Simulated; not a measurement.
# PdRu4: what a guessed cell relaxes into, part 3 of 3

The task: take a trial cell of PdRu4 to zero force and stress.

DFT PBE, scalar-relativistic, plane waves, PAW. The steps go on from the part before.

### Step 4. Spin check on a coarse mesh

input.yaml reads:

```yaml
crystal:
  lattice:
    - [4.7504465515, 0.0, 0.0]
    - [0.0, 4.7504465515, 0.0]
    - [0.0, 0.0, 4.5905517449]
  atoms:
    - { symbol: Ru, position: [0.5, 0.0, 0.5], spin: 1.0 }
    - { symbol: Ru, position: [0.0, 0.5, 0.5], spin: 1.0 }
    - { symbol: Ru, position: [0.5, 0.0, 0.0], spin: 1.0 }
    - { symbol: Ru, position: [0.0, 0.5, 0.0], spin: 1.0 }
    - { symbol: Pd, position: [0.0, 0.0, 0.5], spin: 1.0 }
basis:
  ecutwfc: 420
kpoints:
  mp_grid: { grid: [4, 4, 4] }
hamiltonian:
  xc: pbe
scf:
  occupations: { method: gaussian, width: 0.1 }
  lower_state_search: "off"
output:
  forces: true
  stress: true
  eigenvalues: true
  populations: true
magnetization:
  spin_polarized: true
```

Command:

```bash
dft run input.yaml --threads 1 --pin off --max-ram 2560MiB --backend cpu --events-out ev --progress --plain --runs-dir out
```

What it wrote (excerpt; [...] marks lines left out):

```text
[...]
SCF converged after 26 iterations
Magnetization: 0.0985 μB (41.0493 up, 40.9507 down)
Absolute magnetization: 0.1955 μB (∫|ρ↑−ρ↓|, with the PAW one-centre terms)
Spin contamination: 0.0098 ħ² per cell (⟨S²⟩ above its minimum at these occupations)
[...]
        0.000000      -0.008544       0.000000
        0.000000       0.000000      -0.036117
  P = ⅓ Tr σ = -0.0177 GPa (-0.177 kbar)
--- Band table (eV; the first three rows and the last of 36) ---
[...]
--- Löwdin populations: 5 sites ---
  site symbol       q [e]    m [muB]
     0     Ru     16.1621    -0.0198
     1     Ru     16.1621    -0.0198
     2     Ru     15.9919     0.0726
     3     Ru     15.9919     0.0726
     4     Pd     17.0792    -0.0056
  spilling = 0.007473 (of n_electrons = 82.000000)
```

Wall time 56 s (1 thread of AMD EPYC (Zen 3), shared host); peak memory 0.47 GiB.

Site by site:

```csv
atom,moment in the atom's sphere (μB),Löwdin electrons
Ru1,-0.02,16.16
Ru2,-0.02,16.16
Ru3,0.06,15.99
Ru4,0.06,15.99
Pd5,-0.01,17.08
```

The Löwdin counts miss 0.61 of the 82 electrons, which the atomic orbitals do not span, so they are no charges.

The same cell is solved with trial moments on Pd and Ru. The largest site moment that stays is 0.06 μB and the cell's total 0.10 μB. The workflow keeps spin only above 0.25 μB on a site, so the next run goes without spin.

### Step 5. Full relaxation

The end of the coarse run is made exact in the group found at a tolerance of 0.06 Å and reduced to its primitive cell.

input.yaml reads:

```yaml
crystal:
  lattice:
    - [4.7504465515, 0.0, 0.0]
    - [0.0, 4.7504465515, 0.0]
    - [0.0, 0.0, 4.5905517449]
  atoms:
    - { symbol: Ru, position: [0.5, 0.0, 0.5] }
    - { symbol: Ru, position: [0.0, 0.5, 0.5] }
    - { symbol: Ru, position: [0.5, 0.0, 0.0] }
    - { symbol: Ru, position: [0.0, 0.5, 0.0] }
    - { symbol: Pd, position: [0.0, 0.0, 0.5] }
basis:
  ecutwfc: 420
kpoints:
  mp_grid: { grid: [8, 8, 8] }
hamiltonian:
  xc: pbe
scf:
  occupations: { method: gaussian, width: 0.1 }
output:
  forces: true
  stress: true
  eigenvalues: true
relax:
  adjacent_minimum: "off"
  f_tol: 0.01
  max_steps: 80
  cell: { stress_tol: 0.05 }
```

Command:

```bash
dft run input.yaml --threads 1 --pin off --max-ram 2560MiB --backend cpu --events-out ev --progress --plain --runs-dir out
```

What it wrote:

```text
Warning: RAYON_NUM_THREADS=1 ignored (pool sized by the plan → 1); use --threads N
[... 9 set-up lines as earlier in the session ...]
Crystal: 5 atoms, lattice volume = 103.594 Å³
Basis set: ecut = 420 eV, 2031 PW (Γ), exchange–correlation on 64×64×64 points (8 copies of the dense FFT grid, shifted against one another)
Bands: 50, of which v1, the nominal top of the filled ones, is band 41 counted from 1 (40 counted from 0)
[... 1 set-up line as earlier in the session ...]
Space group: P4/mmm (ITA 123), of the structure as read, at distance tolerance 4.7e-5 Å
k-points: 75 of 512
[... 8 set-up lines as earlier in the session ...]
SCF iter   1: F=—  HF=-30477.258271 eV  |F-HF|=—  |Δ(HF+E_count)|=         —  Δρ=2.12e-2  dr2=6.09e-1  ethr=1.77e-3  ⟨swp⟩=5.7  Hψ=13070  notcnv=0
preconditioner: auto → LDOS  [metal: Δε(μ)=0.005 eV  Ē_g=4.438 eV  σ=0.100 eV  W_gap=0.03  n_scr=26 (ndim 8)  ℏωp=23.6 eV  f_vac=0.035  D(μ)=9.63/eV (n_scr^D=120)  β→1.0]
SCF iter   2: F=—  HF=-30477.224254 eV  |F-HF|=—  |Δ(HF+E_count)|=   3.40e-2  Δρ=6.02e-3  dr2=2.63e-2  ethr=7.43e-4  ⟨swp⟩=2.0  Hψ=4690  notcnv=0  defer=46
SCF iter   3: F=—  HF=-30477.223827 eV  |F-HF|=—  |Δ(HF+E_count)|=   4.26e-4  Δρ=1.95e-3  dr2=2.20e-3  ethr=3.20e-5  ⟨swp⟩=2.1  Hψ=5630  notcnv=0  defer=46
SCF iter   4: F=—  HF=-30477.223352 eV  |F-HF|=—  |Δ(HF+E_count)|=   4.76e-4  Δρ=4.47e-4  dr2=2.78e-4  ethr=2.68e-6  ⟨swp⟩=2.1  Hψ=6332  notcnv=0  defer=46
SCF iter   5: F=—  HF=-30477.223365 eV  |F-HF|=—  |Δ(HF+E_count)|=   1.28e-5  Δρ=1.63e-4  dr2=3.29e-5  ethr=3.39e-7  ⟨swp⟩=1.4  Hψ=3705  notcnv=0  defer=46
SCF iter   6: F=—  HF=-30477.223388 eV  |F-HF|=—  |Δ(HF+E_count)|=   2.36e-5  Δρ=8.77e-5  dr2=9.67e-6  ethr=4.02e-8  ⟨swp⟩=1.3  Hψ=3789  notcnv=0  defer=43
SCF iter   7: F=—  HF=-30477.223388 eV  |F-HF|=—  |Δ(HF+E_count)|=   6.59e-7  Δρ=4.24e-5  dr2=2.43e-6  ethr=1.18e-8  ⟨swp⟩=1.2  Hψ=3721  notcnv=0  defer=43
SCF iter   8: F=—  HF=-30477.223388 eV  |F-HF|=—  |Δ(HF+E_count)|=   1.77e-7  Δρ=1.30e-5  dr2=1.77e-7  ethr=2.96e-9  ⟨swp⟩=1.6  Hψ=3890  notcnv=0  defer=43
SCF iter   9: F=-30477.223387 eV  HF=-30477.223387 eV  |F-HF|=1.73e-9  |Δ(HF+E_count)|=   1.41e-8  Δρ=2.87e-6  dr2=5.97e-9  ethr=1.22e-10  ⟨swp⟩=6.9  Hψ=13774  notcnv=0
SCF 1 converged in 9 iterations: F = -30477.223387 eV  dr2 = 5.97e-9
relax step   1: F+E_penalty+E_count = -30477.22338749 eV  Δ(F+E_penalty+E_count) = +0.000e0 eV  max|allowed force component| = 5.490e-29 eV/Å  Δτ_max = 0.0000 Å  P = +0.029 GPa  Ω = 103.594 Å³  (9 SCF iters, dr2 threshold 1.00e-7 eV, accepted)
Crystal: 5 atoms, lattice volume = 103.744 Å³
[... 2 set-up lines as earlier in the session ...]
iter 1 solved again at ethr=4.31e-7 eV; its pass at ethr=3.10e-3 eV (dr2=3.53e-4 eV) is discarded
SCF iter   1: F=—  HF=-30477.223707 eV  |F-HF|=—  |Δ(HF+E_count)|=         —  Δρ=4.75e-4  dr2=2.85e-4  ethr=4.31e-7  ⟨swp⟩=2.0  Hψ=14303  notcnv=0
preconditioner: auto → LDOS  [metal: Δε(μ)=0.004 eV  Ē_g=4.439 eV  σ=0.100 eV  W_gap=0.02  n_scr=26 (ndim 8)  ℏωp=23.6 eV  f_vac=0.031  D(μ)=10.88/eV (n_scr^D=146)  β→1.0]
SCF iter   2: F=—  HF=-30477.223683 eV  |F-HF|=—  |Δ(HF+E_count)|=   2.35e-5  Δρ=2.92e-4  dr2=4.52e-5  ethr=3.48e-7  ⟨swp⟩=2.3  Hψ=5560  notcnv=0
SCF iter   3: F=—  HF=-30477.223680 eV  |F-HF|=—  |Δ(HF+E_count)|=   2.96e-6  Δρ=1.42e-4  dr2=2.89e-5  ethr=5.51e-8  ⟨swp⟩=2.4  Hψ=6931  notcnv=0
SCF iter   4: F=—  HF=-30477.223677 eV  |F-HF|=—  |Δ(HF+E_count)|=   2.91e-6  Δρ=5.72e-5  dr2=4.31e-6  ethr=3.52e-8  ⟨swp⟩=1.0  Hψ=3755  notcnv=0
SCF iter   5: F=—  HF=-30477.223677 eV  |F-HF|=—  |Δ(HF+E_count)|=   2.46e-7  Δρ=2.60e-5  dr2=8.96e-7  ethr=5.26e-9  ⟨swp⟩=1.2  Hψ=3775  notcnv=0
SCF iter   6: F=-30477.223677 eV  HF=-30477.223677 eV  |F-HF|=1.60e-9  |Δ(HF+E_count)|=   9.78e-8  Δρ=4.71e-6  dr2=2.02e-8  ethr=4.71e-10  ⟨swp⟩=4.0  Hψ=11769  notcnv=0
SCF 2 converged in 6 iterations: F = -30477.223677 eV  dr2 = 2.02e-8
relax step   2: F+E_penalty+E_count = -30477.22367694 eV  Δ(F+E_penalty+E_count) = -2.894e-4 eV  max|allowed force component| = 7.258e-30 eV/Å  Δτ_max = 0.0000 Å  P = -0.047 GPa  Ω = 103.744 Å³  energy of the carried Pulay correction = -3.188e-5 eV  (6 SCF iters, dr2 threshold 3.86e-7 eV, accepted)
Crystal: 5 atoms, lattice volume = 103.698 Å³
iter 1 solved again at ethr=4.02e-8 eV; its pass at ethr=3.10e-3 eV (dr2=3.30e-5 eV) is discarded
SCF iter   1: F=—  HF=-30477.223698 eV  |F-HF|=—  |Δ(HF+E_count)|=         —  Δρ=1.34e-4  dr2=2.70e-5  ethr=4.02e-8  ⟨swp⟩=2.0  Hψ=14295  notcnv=0
preconditioner: auto → LDOS  [metal: Δε(μ)=0.004 eV  Ē_g=4.441 eV  σ=0.100 eV  W_gap=0.02  n_scr=26 (ndim 8)  ℏωp=23.6 eV  f_vac=0.031  D(μ)=10.85/eV (n_scr^D=146)  β→1.0]
SCF iter   2: F=—  HF=-30477.223712 eV  |F-HF|=—  |Δ(HF+E_count)|=   1.37e-5  Δρ=6.01e-5  dr2=1.73e-6  ethr=3.29e-8  ⟨swp⟩=1.0  Hψ=3752  notcnv=0
SCF iter   3: F=—  HF=-30477.223711 eV  |F-HF|=—  |Δ(HF+E_count)|=   2.54e-7  Δρ=2.56e-5  dr2=2.88e-7  ethr=2.11e-9  ⟨swp⟩=2.0  Hψ=6613  notcnv=0
SCF iter   4: F=—  HF=-30477.223711 eV  |F-HF|=—  |Δ(HF+E_count)|=   4.75e-8  Δρ=9.36e-6  dr2=1.05e-7  ethr=6.05e-11  ⟨swp⟩=4.0  Hψ=13053  notcnv=0
SCF iter   5: F=-30477.223711 eV  HF=-30477.223711 eV  |F-HF|=2.40e-8  |Δ(HF+E_count)|=   5.49e-9  Δρ=4.49e-6  dr2=2.70e-8  ethr=6.05e-11  ⟨swp⟩=4.0  Hψ=11608  notcnv=0
SCF 3 converged in 5 iterations: F = -30477.223711 eV  dr2 = 2.70e-8
relax step   3: F+E_penalty+E_count = -30477.22371133 eV  Δ(F+E_penalty+E_count) = -3.439e-5 eV  max|allowed force component| = 4.575e-29 eV/Å  Δτ_max = 0.0000 Å  P = +0.035 GPa  Ω = 103.698 Å³  energy of the carried Pulay correction = -9.340e-6 eV  (5 SCF iters, dr2 threshold 4.96e-8 eV, accepted)
Crystal: 5 atoms, lattice volume = 103.725 Å³
iter 1 solved again at ethr=7.56e-9 eV; its pass at ethr=3.10e-3 eV (dr2=6.20e-6 eV) is discarded
SCF iter   1: F=—  HF=-30477.223690 eV  |F-HF|=—  |Δ(HF+E_count)|=         —  Δρ=5.52e-5  dr2=6.43e-6  ethr=7.56e-9  ⟨swp⟩=2.3  Hψ=13948  notcnv=0
preconditioner: auto → LDOS  [metal: Δε(μ)=0.005 eV  Ē_g=4.440 eV  σ=0.100 eV  W_gap=0.03  n_scr=26 (ndim 8)  ℏωp=23.6 eV  f_vac=0.031  D(μ)=10.87/eV (n_scr^D=146)  β→1.0]
SCF iter   2: F=—  HF=-30477.223704 eV  |F-HF|=—  |Δ(HF+E_count)|=   1.41e-5  Δρ=2.05e-5  dr2=3.04e-7  ethr=7.56e-9  ⟨swp⟩=1.0  Hψ=3750  notcnv=0
SCF iter   3: F=—  HF=-30477.223704 eV  |F-HF|=—  |Δ(HF+E_count)|=   1.44e-8  Δρ=1.26e-5  dr2=1.37e-7  ethr=3.71e-10  ⟨swp⟩=2.4  Hψ=6441  notcnv=0
SCF iter   4: F=—  HF=-30477.223704 eV  |F-HF|=—  |Δ(HF+E_count)|=   1.80e-8  Δρ=6.52e-6  dr2=5.92e-8  ethr=1.67e-10  ⟨swp⟩=1.2  Hψ=4012  notcnv=0
SCF iter   5: F=-30477.223704 eV  HF=-30477.223704 eV  |F-HF|=4.28e-9  |Δ(HF+E_count)|=   4.92e-9  Δρ=2.12e-6  dr2=4.96e-9  ethr=1.16e-11  ⟨swp⟩=3.0  Hψ=12450  notcnv=0
SCF 4 converged in 5 iterations: F = -30477.223704 eV  dr2 = 4.96e-9
relax step   4: F+E_penalty+E_count = -30477.22370416 eV  Δ(F+E_penalty+E_count) = +7.165e-6 eV  max|allowed force component| = 1.294e-29 eV/Å  Δτ_max = 0.0000 Å  P = -0.001 GPa  Ω = 103.725 Å³  energy of the carried Pulay correction = -1.984e-5 eV  (5 SCF iters, dr2 threshold 9.48e-9 eV, accepted)
Initial wavefunctions: pseudopotential atomic-orbital guess (no wavefunctions were taken with the density)
iter 1 solved again at ethr=1.53e-7 eV; its pass at ethr=3.10e-3 eV (dr2=1.26e-4 eV) is discarded
SCF iter   1: F=—  HF=-30477.223696 eV  |F-HF|=—  |Δ(HF+E_count)|=         —  Δρ=2.69e-5  dr2=2.89e-8  ethr=1.53e-7  ⟨swp⟩=3.1  Hψ=23026  notcnv=0
eigensolver tolerance schedule: the retry pair's looser diagonalisation over-reported the residual by 4347.54 of it (diagonalisation noise at 0.27 of the residual, at the tolerance the schedule requests for it); recorded, not acted on — ethr = c·dr2/N_el stays at c = 1.0e-1
preconditioner: auto → LDOS  [metal: Δε(μ)=0.005 eV  Ē_g=4.440 eV  σ=0.100 eV  W_gap=0.03  n_scr=26 (ndim 8)  ℏωp=23.6 eV  f_vac=0.031  D(μ)=10.86/eV (n_scr^D=146)  β→1.0]
SCF iter   2: F=—  HF=-30477.223724 eV  |F-HF|=—  |Δ(HF+E_count)|=   2.81e-5  Δρ=3.91e-6  dr2=6.91e-9  ethr=3.53e-11  ⟨swp⟩=3.0  Hψ=8879  notcnv=0
SCF iter   3: F=—  HF=-30477.223724 eV  |F-HF|=—  |Δ(HF+E_count)|=   1.73e-9  Δρ=1.72e-6  dr2=1.90e-9  ethr=8.42e-12  ⟨swp⟩=2.9  Hψ=7650  notcnv=0
SCF iter   4: F=—  HF=-30477.223724 eV  |F-HF|=—  |Δ(HF+E_count)|=  8.69e-10  Δρ=6.87e-7  dr2=5.87e-10  ethr=2.32e-12  ⟨swp⟩=1.0  Hψ=3750  notcnv=0
SCF iter   5: F=—  HF=-30477.223724 eV  |F-HF|=—  |Δ(HF+E_count)|=  2.33e-10  Δρ=4.21e-7  dr2=1.87e-10  ethr=1.00e-12  ⟨swp⟩=1.0  Hψ=3751  notcnv=0
SCF iter   6: F=-30477.223724 eV  HF=-30477.223724 eV  |F-HF|=3.64e-11  |Δ(HF+E_count)|=  1.38e-10  Δρ=1.67e-7  dr2=3.45e-11  ethr=1.00e-12  ⟨swp⟩=3.0  Hψ=13876  notcnv=0
SCF 5 converged in 6 iterations: F = -30477.223724 eV  dr2 = 3.45e-11
relax step   5: F+E_penalty+E_count = -30477.22372403 eV  Δ(F+E_penalty+E_count) = -1.987e-5 eV  max|allowed force component| = 2.793e-29 eV/Å  Δτ_max = 0.0000 Å  P = -0.001 GPa  Ω = 103.725 Å³  stress off target by 1.33e-3 GPa  SCF on the basis re-selected at this cell (its energy is not comparable with the rows above)  (6 SCF iters)
basis re-selected at this cell: Δ(F+E_penalty+E_count) = -1.987e-5 eV, ΔP = -0.000 GPa vs the last step (what re-selecting the basis moved, of the pressure what is left beyond the Pulay correction that the steps carried, after the strain that the cell walked since its last selection, with what the two solves' SCF thresholds leave and, on support functions, any second-order correction that the steps lacked; it is no measure of the basis error at this ecutwfc). This SCF's stress stands 1.33e-3 GPa from its target on what of the cell is left free (relax.cell.stress_tol is 5.00e-2 GPa) and its largest allowed force component is 2.79e-29 eV/Å (relax.f_tol is 1.00e-2 eV/Å): within both
SCF converged after 6 iterations
Free energy (F): -30477.223724 eV
Harris-Foulkes:  -30477.223724 eV  (|F-HF|=3.64e-11)
Internal energy: -30477.169411 eV  (E = F + TS)
E sigma→0 (E₀):  -30477.196567 eV
Entropy (-TS):   -0.054313 eV (-10.863 meV/atom)
Fermi energy:    13.640596 eV
--- Per-component energies (eV) ---
  E_band       = -1072.790702
  E_kinetic    = 2573.127135
  E_local      = -10700.528106  (includes V_loc(G=0)·N_el)
  E_nonlocal   = 1604.646585
  E_hartree    = 3915.835352
  E_xc         = -921.193625
  E_vxc        = -1155.067097  (∫ρ·V_xc dr)
  E_paw        = -17599.977290  (= ΣΔE_a)
  E_vpaw       = -1226.639054  (= ΣTr[D̂ρ^β])
  E_aug_tail   = -0.000528  (compensation charges beyond the density's cutoff)
  E_ewald      = -9349.078935
  E_smearing   = -0.054313  (= −TS)
  E_closure    = -0.000000  (closes the sum)
  Σ components = -30477.223724   (vs F -30477.223724, Δ=0.00e0)
--- Forces (eV/Å), atoms counted from 1 ---
  atom   1  Ru    -0.00000000     0.00000000     0.00000000
  atom   2  Ru     0.00000000     0.00000000     0.00000000
  atom   3  Ru    -0.00000000     0.00000000     0.00000000
  atom   4  Ru    -0.00000000    -0.00000000     0.00000000
  atom   5  Pd     0.00000000    -0.00000000     0.00000000
  max |Σ_I F_I| component: 4.97e-29 eV/Å
--- Stress (GPa, compression-positive) ---
       -0.001327       0.000000       0.000000
        0.000000      -0.001327       0.000000
        0.000000       0.000000      -0.000182
  P = ⅓ Tr σ = -0.0009 GPa (-0.009 kbar)
--- Band table (eV; the first three rows and the last of 75) ---
  k-point 0: bands = ["-71.4503", "-59.1970", "-59.1929", "-58.6405", "-58.6359", "-37.4222", "-37.4222", "-36.8374", "-30.4685", "-30.4587", "-29.1846", "-29.1846", "-28.9041", "-28.9041", "-28.4517", "-28.4517", "-28.3873", "-28.3873", "-28.2594", "-28.2558", "7.5495", "7.6034", "7.8983", "8.0820", "8.0820", "8.1199", "8.2729", "9.7127", "9.9915", "9.9915", "10.6553", "11.9851", "12.2094", "12.2094", "13.0075", "13.2744", "13.6342", "13.9647", "14.2117", "14.3833", "14.7236", "15.1554", "15.1554", "15.3195", "15.3195", "15.4553", "15.4553", "15.7067", "16.7761", "19.4702"]
  k-point 1: bands = ["-71.4503", "-59.1890", "-59.1849", "-58.6493", "-58.6447", "-37.4222", "-37.4222", "-36.8374", "-30.3912", "-30.3817", "-29.1812", "-29.1812", "-28.8990", "-28.8990", "-28.4559", "-28.4559", "-28.3926", "-28.3926", "-28.3501", "-28.3462", "7.6225", "7.6372", "8.1156", "8.1338", "8.1758", "8.1758", "8.5384", "9.7813", "10.1239", "10.1239", "10.7310", "11.9641", "12.1476", "12.1476", "12.8540", "13.2952", "13.6416", "13.7670", "13.9458", "14.3576", "14.3889", "14.3889", "14.6937", "15.1239", "15.1239", "15.6715", "16.1226", "16.1226", "16.5026", "19.4127"]
  k-point 2: bands = ["-71.4503", "-59.1684", "-59.1645", "-58.6718", "-58.6670", "-37.4222", "-37.4222", "-36.8374", "-30.1694", "-30.1605", "-29.1727", "-29.1727", "-28.8861", "-28.8861", "-28.6044", "-28.5996", "-28.4663", "-28.4663", "-28.4057", "-28.4057", "7.6468", "7.7752", "8.1682", "8.4307", "8.4307", "8.8214", "9.3384", "10.0157", "10.5072", "10.5072", "10.9477", "11.9118", "11.9541", "11.9541", "12.3932", "12.9878", "13.3499", "13.6455", "13.6455", "13.6592", "13.9020", "14.2911", "14.3526", "14.3526", "14.5506", "15.0366", "15.6939", "17.0138", "17.0138", "19.2925"]
  k-point 74: bands = ["-71.4498", "-59.1356", "-59.1356", "-58.7046", "-58.7046", "-37.3874", "-37.3874", "-36.8368", "-29.5036", "-29.5036", "-29.3098", "-29.3098", "-29.2473", "-29.2038", "-28.8954", "-28.8423", "-28.4976", "-28.4602", "-28.4471", "-28.4103", "9.5055", "9.8160", "9.8821", "9.8821", "10.1590", "10.2177", "10.6961", "10.7311", "10.7311", "10.8879", "11.5632", "11.7817", "11.8204", "11.8204", "11.8807", "11.8807", "12.1953", "12.1953", "12.2917", "12.5311", "12.6111", "12.7014", "12.7014", "13.2864", "13.2864", "15.2733", "15.2733", "15.6118", "16.2192", "16.4361"]
--- Relaxed structure (4 steps of the walk, 4 accepted, 1 SCFs on fresh bases) ---
  F+E_penalty+E_count = -30477.22372403 eV   max|allowed force component| = 2.793e-29 eV/Å   (the final SCF, on the basis selected at the relaxed cell)
  cell:  # Å, volume = 103.7247 Å³
    - [4.756217771290145, 4.870090263609684e-35, 0.0]
    - [4.870090263609684e-35, 4.756217771290145, 0.0]
    - [0.0, 0.0, 4.5852051075191556]
  atoms:
    - { symbol: Ru, position: [0.5, 1.0887766207968655e-38, 0.5] }
    - { symbol: Ru, position: [1.3411748374360836e-37, 0.5, 0.5] }
    - { symbol: Ru, position: [0.5, 1.2125012367965124e-38, 0.0] }
    - { symbol: Ru, position: [4.8920713166257076e-37, 0.5, 0.0] }
    - { symbol: Pd, position: [-4.226432882547647e-37, -8.685468043174614e-38, 0.5] }
```

It took 3.1 min on 1 thread of AMD EPYC (Zen 3), shared host; peak memory 0.57 GiB.

The steps of the relaxation:

| step | energy from step 1 (eV/cell) | largest force component (eV/Å) | pressure (GPa) | volume (Å³) |
| --- | --- | --- | --- | --- |
| 1 | 0.0000 | 0.0000 | 0.03 | 103.59 |
| 2 | -0.0003 | 0.0000 | -0.05 | 103.74 |
| 3 | -0.0003 | 0.0000 | 0.04 | 103.70 |
| 4 | -0.0003 | 0.0000 | 0.00 | 103.72 |
| 5 | -0.0003 | 0.0000 | 0.00 | 103.72 |

Step 1 is the start. Step 5 repeats the geometry before it on a plane-wave basis chosen anew for that cell, so its energy need not be comparable with the rows above.

|  | before | after | change |
| --- | --- | --- | --- |
| a (Å) | 4.750 | 4.756 | +0.1 % |
| b (Å) | 4.750 | 4.756 | +0.1 % |
| c (Å) | 4.591 | 4.585 | -0.1 % |
| volume (Å³/atom) | 20.72 | 20.74 | +0.1 % |
| shortest distance (Å) | 2.295 | 2.293 | -0.1 % |
| space group (0.01 Å) | P4/mmm | P4/mmm | same |

Forces and stress were held to the start's 16 operations: a distortion of lower symmetry was not tested.

### Step 6. Summary of results

What follows sums up all 3 parts. Changes of volume or cell count from the first structure of part 1.

| quantity | value |
| --- | --- |
| symmetry at the end (tolerance 0.05 Å) | space group P4/mmm (No. 123) |
| conventional cell | a = 4.756 Å, b = 4.756 Å, c = 4.585 Å, α = 90.00°, β = 90.00°, γ = 90.00° |
| volume | 20.74 Å³/atom |
| energy over the elements | +2.08 eV/atom |
| gap on the mesh | none (metal) |

What this shows: The space group P4/mmm (No. 123) is kept, and the volume per atom grows by 58.1 % from the first guess. With a positive formation energy it can't be a ground state. No finished test with a distortion of lower symmetry is shown, so the end may be a saddle point. Other magnetic orders were not searched.
